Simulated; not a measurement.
# CH₃AlF₂: an energy map over bond length C1–H5 and angle H5–C1–Al2, part 2 of 2

Aim: map the energy of CH3AlF2, SMILES [CH3][Al]([F])[F] over two coordinates, and find its wells, ridges and stiffness.

RKS PBE0-D4/def2-TZVP. Earlier steps stand in the parts before.

## (7) Energy over the grid

225 points were computed. Energies in eV, from the relaxed molecule at the same level:

```csv
"angle H5–C1–Al2 (°) ↓, bond length C1–H5 (Å) →",0.895,0.948,1.001,1.054,1.107,1.160,1.213,1.266,1.319,1.372,1.425,1.478,1.531,1.584,1.637
136.8,1.39,0.87,0.57,0.42,0.39,0.44,0.56,0.72,0.92,1.13,1.36,1.60,1.85,2.10,2.34
133.2,1.28,0.76,0.46,0.31,0.28,0.34,0.46,0.63,0.83,1.05,1.28,1.52,1.77,2.02,2.27
129.6,1.18,0.67,0.37,0.22,0.20,0.26,0.38,0.55,0.75,0.97,1.21,1.45,1.70,1.96,2.21
126.1,1.11,0.60,0.30,0.15,0.13,0.19,0.32,0.49,0.69,0.91,1.15,1.40,1.65,1.91,2.16
122.5,1.05,0.54,0.24,0.10,0.07,0.14,0.26,0.44,0.64,0.87,1.11,1.36,1.61,1.87,2.12
118.9,1.00,0.49,0.20,0.06,0.03,0.10,0.23,0.40,0.61,0.83,1.08,1.33,1.58,1.84,2.10
115.4,0.98,0.47,0.17,0.03,0.01,0.08,0.21,0.38,0.59,0.82,1.06,1.31,1.57,1.83,2.08
111.8,0.97,0.46,0.16,0.03,0.00,0.07,0.20,0.38,0.58,0.81,1.06,1.31,1.57,1.82,2.08
108.2,0.97,0.47,0.17,0.03,0.01,0.08,0.21,0.38,0.59,0.82,1.06,1.32,1.57,1.83,2.09
104.6,1.00,0.49,0.19,0.06,0.04,0.10,0.23,0.41,0.62,0.84,1.09,1.34,1.60,1.86,2.11
101.1,1.04,0.53,0.23,0.09,0.07,0.14,0.27,0.44,0.65,0.88,1.12,1.37,1.63,1.89,2.14
97.5,1.09,0.59,0.29,0.15,0.13,0.19,0.32,0.50,0.70,0.93,1.17,1.42,1.68,1.93,2.19
93.9,1.17,0.66,0.36,0.22,0.20,0.26,0.39,0.56,0.77,0.99,1.23,1.48,1.74,1.99,2.24
90.4,1.25,0.74,0.45,0.31,0.28,0.34,0.47,0.64,0.85,1.07,1.31,1.55,1.80,2.06,2.31
86.8,1.36,0.85,0.55,0.41,0.38,0.45,0.57,0.74,0.94,1.16,1.40,1.64,1.89,2.14,2.39
```

The dipole moment (D) at each point:

| angle H5–C1–Al2 (°) ↓, bond length C1–H5 (Å) → | 0.895 | 0.948 | 1.001 | 1.054 | 1.107 | 1.160 | 1.213 | 1.266 | 1.319 | 1.372 | 1.425 | 1.478 | 1.531 | 1.584 | 1.637 |
| --- | --- | --- | --- | --- | --- | --- | --- | --- | --- | --- | --- | --- | --- | --- | --- |
| 136.8 | 2.34 | 2.34 | 2.34 | 2.33 | 2.33 | 2.32 | 2.31 | 2.29 | 2.28 | 2.26 | 2.24 | 2.22 | 2.19 | 2.17 | 2.15 |
| 133.2 | 2.33 | 2.33 | 2.33 | 2.32 | 2.32 | 2.31 | 2.29 | 2.28 | 2.26 | 2.25 | 2.23 | 2.20 | 2.18 | 2.16 | 2.14 |
| 129.6 | 2.32 | 2.32 | 2.31 | 2.31 | 2.30 | 2.29 | 2.28 | 2.27 | 2.25 | 2.23 | 2.21 | 2.19 | 2.17 | 2.15 | 2.13 |
| 126.1 | 2.31 | 2.31 | 2.30 | 2.30 | 2.29 | 2.28 | 2.27 | 2.25 | 2.24 | 2.22 | 2.20 | 2.18 | 2.16 | 2.14 | 2.12 |
| 122.5 | 2.30 | 2.30 | 2.29 | 2.29 | 2.28 | 2.27 | 2.26 | 2.24 | 2.23 | 2.21 | 2.19 | 2.17 | 2.15 | 2.13 | 2.11 |
| 118.9 | 2.29 | 2.29 | 2.28 | 2.28 | 2.27 | 2.26 | 2.24 | 2.23 | 2.21 | 2.20 | 2.18 | 2.16 | 2.14 | 2.12 | 2.10 |
| 115.4 | 2.28 | 2.28 | 2.27 | 2.27 | 2.26 | 2.25 | 2.23 | 2.22 | 2.20 | 2.19 | 2.17 | 2.15 | 2.13 | 2.11 | 2.09 |
| 111.8 | 2.27 | 2.27 | 2.26 | 2.25 | 2.24 | 2.23 | 2.22 | 2.21 | 2.19 | 2.17 | 2.16 | 2.14 | 2.12 | 2.10 | 2.09 |
| 108.2 | 2.26 | 2.25 | 2.25 | 2.24 | 2.23 | 2.22 | 2.21 | 2.19 | 2.18 | 2.16 | 2.15 | 2.13 | 2.11 | 2.10 | 2.08 |
| 104.6 | 2.24 | 2.24 | 2.23 | 2.22 | 2.21 | 2.20 | 2.19 | 2.18 | 2.16 | 2.15 | 2.13 | 2.12 | 2.10 | 2.09 | 2.07 |
| 101.1 | 2.22 | 2.22 | 2.21 | 2.20 | 2.19 | 2.18 | 2.17 | 2.16 | 2.15 | 2.13 | 2.12 | 2.10 | 2.09 | 2.08 | 2.06 |
| 97.5 | 2.20 | 2.20 | 2.19 | 2.18 | 2.17 | 2.16 | 2.15 | 2.14 | 2.13 | 2.12 | 2.10 | 2.09 | 2.08 | 2.07 | 2.05 |
| 93.9 | 2.18 | 2.17 | 2.17 | 2.16 | 2.15 | 2.14 | 2.13 | 2.12 | 2.11 | 2.10 | 2.08 | 2.07 | 2.06 | 2.05 | 2.04 |
| 90.4 | 2.15 | 2.14 | 2.14 | 2.13 | 2.12 | 2.11 | 2.10 | 2.09 | 2.08 | 2.07 | 2.06 | 2.05 | 2.04 | 2.03 | 2.03 |
| 86.8 | 2.12 | 2.11 | 2.10 | 2.09 | 2.09 | 2.08 | 2.07 | 2.06 | 2.05 | 2.04 | 2.04 | 2.03 | 2.02 | 2.01 | 2.01 |

The largest force on an atom (eV/Å) at each point:

```
angle H5–C1–Al2 (°) ↓, bond length C1–H5 (Å) →  0.895  0.948  1.001  1.054  1.107  1.160  1.213  1.266  1.319  1.372  1.425  1.478  1.531  1.584  1.637
                                         136.8   12.3    7.8    4.5    2.3    1.7    2.7    3.5    4.1    4.4    4.6    4.7    4.7    4.7    4.7    4.7
                                         133.2   12.2    7.7    4.4    2.1    1.5    2.6    3.4    4.0    4.3    4.5    4.6    4.7    4.8    4.8    4.7
                                         129.6   12.2    7.6    4.3    1.9    1.3    2.4    3.3    3.8    4.2    4.4    4.6    4.7    4.8    4.8    4.7
                                         126.1   12.1    7.5    4.2    1.8    1.2    2.3    3.1    3.7    4.1    4.4    4.6    4.8    4.8    4.8    4.8
                                         122.5   12.1    7.5    4.1    1.6    1.0    2.1    3.0    3.6    4.1    4.4    4.6    4.8    4.9    4.8    4.8
                                         118.9   12.0    7.4    4.0    1.5    0.8    2.0    2.9    3.6    4.1    4.5    4.7    4.8    4.9    4.9    4.8
                                         115.4   12.0    7.4    4.0    1.4    0.6    1.9    2.9    3.6    4.1    4.5    4.7    4.8    4.9    4.9    4.8
                                         111.8   12.0    7.4    4.0    1.4    0.5    1.9    2.9    3.7    4.1    4.5    4.7    4.8    4.9    4.9    4.8
                                         108.2   12.0    7.4    4.0    1.4    0.6    1.9    2.9    3.7    4.2    4.5    4.7    4.8    4.9    4.9    4.8
                                         104.6   12.0    7.4    4.0    1.6    0.7    2.0    3.0    3.7    4.2    4.5    4.7    4.8    4.9    4.9    4.8
                                         101.1   12.0    7.4    4.1    1.7    0.8    2.0    3.0    3.7    4.2    4.5    4.7    4.8    4.9    4.9    4.8
                                          97.5   12.0    7.5    4.2    1.9    1.0    2.1    3.0    3.7    4.2    4.5    4.7    4.8    4.9    4.9    4.8
                                          93.9   12.1    7.6    4.3    2.0    1.2    2.1    3.1    3.7    4.2    4.5    4.7    4.8    4.9    4.8    4.8
                                          90.4   12.2    7.7    4.4    2.2    1.4    2.2    3.1    3.7    4.2    4.5    4.7    4.8    4.8    4.8    4.7
                                          86.8   12.2    7.8    4.5    2.3    1.6    2.3    3.1    3.8    4.2    4.5    4.6    4.8    4.8    4.8    4.7
```

## (8) Outcome

The summary covers parts 1 to 2.

```
                       quantity                                                                                                                                                    value
                   lowest point                                                                                         bond length C1–H5 = 1.107 Å, angle H5–C1–Al2 = 111.8°, 0.0041 eV
         highest computed point                                                                           bond length C1–H5 = 1.637 Å, angle H5–C1–Al2 = 86.8°, 2.38 eV above the lowest
              dipole moment (D)  2.01 at bond length C1–H5 = 1.637 Å, angle H5–C1–Al2 = 86.8° to 2.34 at bond length C1–H5 = 0.948 Å, angle H5–C1–Al2 = 136.8°; 2.24 at the lowest point
largest force on an atom (eV/Å)   0.5 at bond length C1–H5 = 1.107 Å, angle H5–C1–Al2 = 111.8° to 12.3 at bond length C1–H5 = 0.895 Å, angle H5–C1–Al2 = 136.8°; 0.5 at the lowest point
        time for the whole task                                                                                                                          15 min on 1 thread, shared host
```

What this shows: The lowest computed point is at bond length C1–H5 = 1.107 Å, angle H5–C1–Al2 = 111.8°, 0.0041 eV from the relaxed molecule at the same level. The grid is coarse, so the lowest point of the scanned range may lie between grid points; coordinates that were held can hide deeper minima. No other kind of well shows on this grid. The highest computed point, bond length C1–H5 = 1.637 Å, angle H5–C1–Al2 = 86.8°, lies 2.38 eV above the lowest. Round the minimum the two coordinates are nearly uncoupled.

Hardware for the timed run behind this: one thread of Arm Neoverse V2. The machine was shared with other jobs. The program was a development build.
